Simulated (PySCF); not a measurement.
**C5H11Ga: a tour of settings**

Aim: see how C5H11Ga (`[CH3][GaH][CH]=C(C)C`) answers to the choice of functional, basis, grid and SCF options.

Programs: PySCF 2.14.0, with density-fitted response routines of our own. Each step states its level of theory. These are calculated values for one molecule in the gas phase, unless marked as measured. Atoms count from 0, in the outputs and in this text.

## 1. The molecule as given

17 atoms, charge 0, multiplicity 1; geometry from: GFN2-xTB.

Bonds of the start (Å): C0–Ga1 2.03, Ga1–C2 2.01, C2–C3 1.34, C3–C4 1.50, C3–C5 1.50, C0–H6 1.09, C0–H7 1.09, C0–H8 1.10, Ga1–H9 1.60, C2–H10 1.10, C4–H11 1.09, C4–H12 1.09, C4–H13 1.09, C5–H14 1.09, C5–H15 1.09, C5–H16 1.09.

## 2. NMR shieldings: PBE0/pcSseg-1

The job: settings as JSON, then the geometry in Å.

```
{"job": {"kind": "nmr", "xc": "PBE0", "basis": "pcSseg-1"}, "charge": 0, "multiplicity": 1}
C      3.505162    -0.383747     0.263462
Ga     1.689757     0.526119     0.189820
C      0.001882    -0.535385    -0.035880
C     -1.259743    -0.106113    -0.115701
C     -2.432597    -1.030617    -0.280794
C     -1.613676     1.348855    -0.045968
H      4.182193     0.010629    -0.501085
H      3.993046    -0.228013     1.231044
H      3.414662    -1.463843     0.106476
H      1.685223     2.118183     0.331023
H      0.167366    -1.616523    -0.097735
H     -2.996340    -0.767270    -1.175610
H     -2.115114    -2.067346    -0.360260
H     -3.104874    -0.935291     0.571861
H     -0.711937     1.950616     0.087516
H     -2.116850     1.657318    -0.962637
H     -2.295159     1.534458     0.784557
```

Method: GIAO PBE0/pcSseg-1 NMR shielding, non-relativistic, gas phase.

Started as:

```console
> OMP_NUM_THREADS=1 python probes_run.py task.json out
```

The driver reads the jobs from task.json and runs them one after another.

What it wrote:

```text
coarse grid: 60512 points
cycle   1  E = -2121.1247717076  dE = -2.612e-01  |g| = 1.060e+00  |ddm| = 3.682e+00
cycle   2  E = -2121.0430510813  dE =  8.172e-02  |g| = 1.260e+00  |ddm| = 1.381e+00
cycle   3  E = -2121.2527152198  dE = -2.097e-01  |g| = 8.841e-02  |ddm| = 8.897e-01
cycle   4  E = -2121.2538046802  dE = -1.089e-03  |g| = 3.751e-02  |ddm| = 9.961e-02
cycle   5  E = -2121.2541432446  dE = -3.386e-04  |g| = 5.763e-03  |ddm| = 3.371e-02
cycle   6  E = -2121.2541512283  dE = -7.984e-06  |g| = 2.164e-03  |ddm| = 8.650e-03
final grid: 128424 points
cycle   7  E = -2121.2541318543  dE =  1.090e-06  |g| = 2.982e-03  |ddm| = 5.293e-03
cycle   8  E = -2121.2541289421  dE =  2.912e-06  |g| = 4.425e-03  |ddm| = 7.100e-03
cycle   9  E = -2121.2541342641  dE = -5.322e-06  |g| = 4.894e-04  |ddm| = 4.257e-03
cycle  10  E = -2121.2541343225  dE = -5.841e-08  |g| = 5.210e-05  |ddm| = 4.145e-04
cycle  11  E = -2121.2541343233  dE = -7.285e-10  |g| = 7.687e-06  |ddm| = 5.034e-05
converged SCF energy = -2121.2541343233

GIAO shielding tensors (ppm)
atom      isotropic    diamagn.    paramagn.     s11        s22        s33       span
  0 C      185.331     252.962     -67.631    164.527    194.777    196.688     32.160
  1 Ga    1166.933    2638.954   -1472.021    958.286   1173.428   1369.086    410.800
  2 C       44.757     259.828    -215.071    -54.680     52.445    136.505    191.185
  3 C       19.313     260.249    -240.936   -103.200      5.847    155.294    258.494
  4 C      155.813     246.967     -91.154    133.926    146.374    187.139     53.213
  5 C      158.311     249.795     -91.484    144.966    146.112    183.854     38.888
  6 H       31.282      28.866       2.416     27.088     28.058     38.701     11.613
  7 H       31.338      28.966       2.372     27.223     27.992     38.798     11.575
  8 H       30.968      31.421      -0.453     26.034     29.087     37.783     11.749
  9 H       24.689      28.967      -4.278     19.841     21.271     32.955     13.114
 10 H       25.161      34.976      -9.815     22.642     23.335     29.507      6.865
 11 H       29.617      28.688       0.929     26.174     28.173     34.504      8.330
 12 H       29.762      30.560      -0.798     25.815     28.992     34.479      8.664
 13 H       29.577      28.673       0.904     26.268     27.953     34.510      8.242
 14 H       28.338      32.250      -3.911     22.638     29.133     33.244     10.606
 15 H       29.862      30.141      -0.279     26.594     28.070     34.921      8.327
 16 H       29.861      30.118      -0.257     26.537     28.145     34.902      8.364
```

Wall time 49 s (1 thread of Intel Xeon at 2.70GHz, shared host); peak memory 0.9 GiB.

The references, computed at this level on geometries of the same kind, shield at (ppm): ¹H TMS 31.72, ¹³C TMS 186.9. Their shielding less the atom's gives the shift. The references are single molecules in the gas phase. Atoms listed in one row are averaged.

```tsv
atoms	environment	σ (ppm)	δ (ppm)
C3	fully substituted alkene carbon	19.3	167.6
C2	alkene CH	44.8	142.2
C4	allylic methyl carbon	155.8	31.1
C5	allylic methyl carbon	158.3	28.6
C0	methyl carbon bonded to Ga	185.3	1.6
H9	hydrogen on a Ga bonded to 2 C	24.69	7.03
H10	hydrogen on an alkene CH	25.16	6.56
H14, H15, H16	hydrogen on an allylic methyl carbon	29.35	2.36
H11, H12, H13	hydrogen on an allylic methyl carbon	29.65	2.07
H6, H7, H8	hydrogen on a methyl carbon bonded to Ga	31.20	0.52
Ga1	Ga bonded to 2 C, H	1167	–
```

Charges from the same density, by scheme (e):

```tsv
atoms	Mulliken	IAO	Hirshfeld	ESP fit
C0	-0.69	-0.72	-0.25	-0.80
Ga1	0.75	0.64	0.44	0.89
C2	-0.44	-0.46	-0.21	-0.77
C3	-0.37	0.08	0.03	0.52
C4	-0.15	-0.43	-0.12	-0.55
C5	-0.19	-0.42	-0.12	-0.71
```

Mayer bond orders: C0–Ga1 0.89, Ga1–C2 0.83, C2–C3 1.82, C3–C4 1.06, C3–C5 1.07.

Orbitals, density, ELF and potential are computed afterwards from the orbital file.

Frontier orbitals at PBE0/pcSseg-1, with the share of their density that lies nearest to each atom:

```tsv
orbital	energy (eV)	lies on
HOMO	-7.23	C2 44 %; C3 30 %
LUMO	-1.33	Ga1 47 %; C3 15 %; H9 10 %
```

ELF in a plane through or near 11 of the atoms.

Ten even steps from '0' (0.00) to '9' (1.00):
```
0000000000000000000000000000
0000000000000000000000000000
0000000003530000000000000000
0000000079995001000000000000
0000000299997069710000000000
0000000199997099933100000000
0000000058885089726400000000
0000000131212027345400000000
0000013423651204864100000000
0000365762634755362000000000
0000363282128336666331000000
0000246763236326583262000000
0000169971017982163152000000
0000189981029991199731000000
0000059960029990499920000000
0000004400005840499910000000
0000000000000000067400000000
0000000000000000000000000000
0000000000000000000000000000
0000000000000000000000000000
```
The map spans 13.5 Å across and 9.5 Å up, centred on the molecule. Atoms in the plane (x, y in Å): C0 (-3.5, -0.3), Ga1 (-1.7, 0.6), C2 (0.0, -0.5), C3 (1.3, -0.1), C4 (2.4, -1.1), C5 (1.6, 1.3), H8 (-3.4, -1.4), H9 (-1.7, 2.2), H10 (-0.2, -1.6), H12 (2.1, -2.1), H14 (0.7, 1.9).

log10 of the density (e/Å³) in the same plane.

Ten even steps from ' ' (-4.0) to '@' (1.7):
```
                                                        
                ..........                              
              ..::::----::......::......                
            ..::--======--::--------::::..              
          ..::--==++**++======++++====--::::            
          ..::--++**##**++==++******++++--::..          
      ..::::--==++******++++**######****==--..          
    ..::----====++**##**++++++**##@@##**==--..          
    ::--==++++++**%%@@%%**++++**####**++==--..          
  ..::--++**####**##@@%%******######**++==--::..        
  ..::==++**%%%%**********######@@##****++==--::        
  ..::--++**####**++++++**%%####**##%%##**++--::        
    ::--==++####++====++**####****##%%%%**++--::        
    ..::==++****++==--==**##**++++**####++==--::        
      ..--========--::--==++++==++**##**==--::..        
        ::::----::::..::--====--==++++++--::..          
          ........    ....::::::::------::..            
                              ....::::::..              
                                                        
                                                        
```
The map spans 13.5 Å across and 9.5 Å up, centred on the molecule. Atoms in the plane (x, y in Å): C0 (-3.5, -0.3), Ga1 (-1.7, 0.6), C2 (0.0, -0.5), C3 (1.3, -0.1), C4 (2.4, -1.1), C5 (1.6, 1.3), H8 (-3.4, -1.4), H9 (-1.7, 2.2), H10 (-0.2, -1.6), H12 (2.1, -2.1), H14 (0.7, 1.9).

On the surface of density 0.002 e/bohr³ the electrostatic potential runs from -0.64 V near C2 to 1.92 V near Ga1.

## 3. Excited states and response: PBE0/def2-SVPD

Same as in step 2 but for these lines:

```diff
@@ -1,2 +1,2 @@
-{"job": {"kind": "nmr", "xc": "PBE0", "basis": "pcSseg-1"}, "charge": 0, "multiplicity": 1}
+{"job": {"kind": "uv", "xc": "PBE0", "basis": "def2-SVPD", "nstates": 6, "ntriplets": 2}, "charge": 0, "multiplicity": 1}
 C      3.505162    -0.383747     0.263462
```

Method: TDDFT PBE0/def2-SVPD, vertical, gas phase, core orbitals frozen in the response.

What it wrote:

```text
coarse grid: 60512 points
cycle   1  E = -2121.0161868335  dE = -2.674e-01  |g| = 6.604e-01  |ddm| = 6.645e+00
cycle   2  E = -2120.9700807667  dE =  4.611e-02  |g| = 8.314e-01  |ddm| = 2.475e+00
cycle   3  E = -2121.1040239892  dE = -1.339e-01  |g| = 5.110e-02  |ddm| = 1.572e+00
cycle   4  E = -2121.1044941701  dE = -4.702e-04  |g| = 2.372e-02  |ddm| = 1.394e-01
cycle   5  E = -2121.1046254716  dE = -1.313e-04  |g| = 6.289e-03  |ddm| = 5.589e-02
cycle   6  E = -2121.1046357788  dE = -1.031e-05  |g| = 2.126e-03  |ddm| = 1.392e-02
cycle   7  E = -2121.1046369057  dE = -1.127e-06  |g| = 4.721e-04  |ddm| = 4.069e-03
final grid: 128424 points
cycle   8  E = -2121.1046287573  dE =  8.569e-09  |g| = 7.993e-04  |ddm| = 1.117e-02
cycle   9  E = -2121.1046284212  dE =  3.360e-07  |g| = 1.381e-03  |ddm| = 3.456e-03
cycle  10  E = -2121.1046289290  dE = -5.078e-07  |g| = 9.018e-05  |ddm| = 2.172e-03
cycle  11  E = -2121.1046289312  dE = -2.222e-09  |g| = 1.367e-05  |ddm| = 1.762e-04
cycle  12  E = -2121.1046289313  dE = -5.366e-11  |g| = 3.265e-06  |ddm| = 4.323e-05
converged SCF energy = -2121.1046289313

Static polarisability (au): isotropic 96.381, principal 67.212 89.886 132.044

Singlet excitations
state   eV       nm        f      main configurations
  1   4.8117    257.7   0.00037   H-1->L 0.99
  2   4.9336    251.3   0.00062   H-2->L 0.98
  3   5.1062    242.8   0.21680   H->L 0.97
  4   6.5210    190.1   0.01376   H->L+1 0.92
  5   6.9020    179.6   0.11958   H-1->L+1 0.82, H-2->L+1 0.14
  6   6.9802    177.6   0.00496   H-1->L+3 0.90

Triplet excitations (Tamm-Dancoff, eV): 3.7544 4.4469
```

It took 62 s on 1 thread of Intel Xeon at 2.70GHz, shared host; peak memory 0.91 GiB.

Frontier orbitals and where they lie:

```tsv
orbital	eV	atoms
HOMO−3	-9.98	C3 20 %, C5 20 %, C4 16 %
HOMO−2	-7.66	C0 29 %, Ga1 28 %, H9 24 %
HOMO−1	-7.59	C2 31 %, Ga1 21 %, C0 12 %
HOMO	-7.23	C2 39 %, C3 32 %, C5 6 %
LUMO	-1.32	Ga1 47 %, C3 14 %, C2 13 %
LUMO+1	0.33	Ga1 52 %, C0 8 %, C4 5 %
LUMO+2	0.86	C4 15 %, C5 12 %, Ga1 10 %
```

With each of the 6 states as a Gaussian band of 0.4 eV half-width at 1/e, the curve within the window shown has maxima at 243 nm (ε 8,800), 180 nm (ε 5,300) L/(mol cm). Beyond the last state computed it falls off for lack of states. The curve at chosen wavelengths:

```json
{"nm": "170", "ε (L/mol/cm)": "2110"}
{"nm": "175", "ε (L/mol/cm)": "4311"}
{"nm": "180", "ε (L/mol/cm)": "5263"}
{"nm": "185", "ε (L/mol/cm)": "4249"}
{"nm": "190", "ε (L/mol/cm)": "2509"}
{"nm": "195", "ε (L/mol/cm)": "1192"}
{"nm": "200", "ε (L/mol/cm)": "494"}
{"nm": "205", "ε (L/mol/cm)": "216"}
{"nm": "210", "ε (L/mol/cm)": "236"}
{"nm": "215", "ε (L/mol/cm)": "631"}
{"nm": "220", "ε (L/mol/cm)": "1608"}
{"nm": "225", "ε (L/mol/cm)": "3286"}
{"nm": "230", "ε (L/mol/cm)": "5437"}
{"nm": "234", "ε (L/mol/cm)": "7096"}
{"nm": "239", "ε (L/mol/cm)": "8500"}
{"nm": "244", "ε (L/mol/cm)": "8757"}
{"nm": "249", "ε (L/mol/cm)": "7897"}
{"nm": "254", "ε (L/mol/cm)": "6332"}
{"nm": "259", "ε (L/mol/cm)": "4577"}
{"nm": "264", "ε (L/mol/cm)": "3019"}
{"nm": "269", "ε (L/mol/cm)": "1838"}
{"nm": "274", "ε (L/mol/cm)": "1042"}
{"nm": "279", "ε (L/mol/cm)": "555"}
{"nm": "284", "ε (L/mol/cm)": "280"}
{"nm": "289", "ε (L/mol/cm)": "135"}
{"nm": "294", "ε (L/mol/cm)": "62"}
```

Leading natural transition orbitals of singlet state 3: the hole lies on C2 44 %; C3 29 %; the particle on Ga1 52 %; H9 14 %; C3 9 %.

Leading natural transition orbitals of singlet state 1: the hole lies on C2 35 %; Ga1 16 %; H9, H10 about 11 % each; the particle on Ga1 47 %; C3 15 %; H9 10 %.

Further results of this job:

```tsv
property	computed
dipole moment (D)	1.18
polarisability (Å³)	14.28
HOMO–LUMO gap (eV)	5.91
−ε(HOMO) (eV)	7.23
```

(Continued in part 2 of 2.)
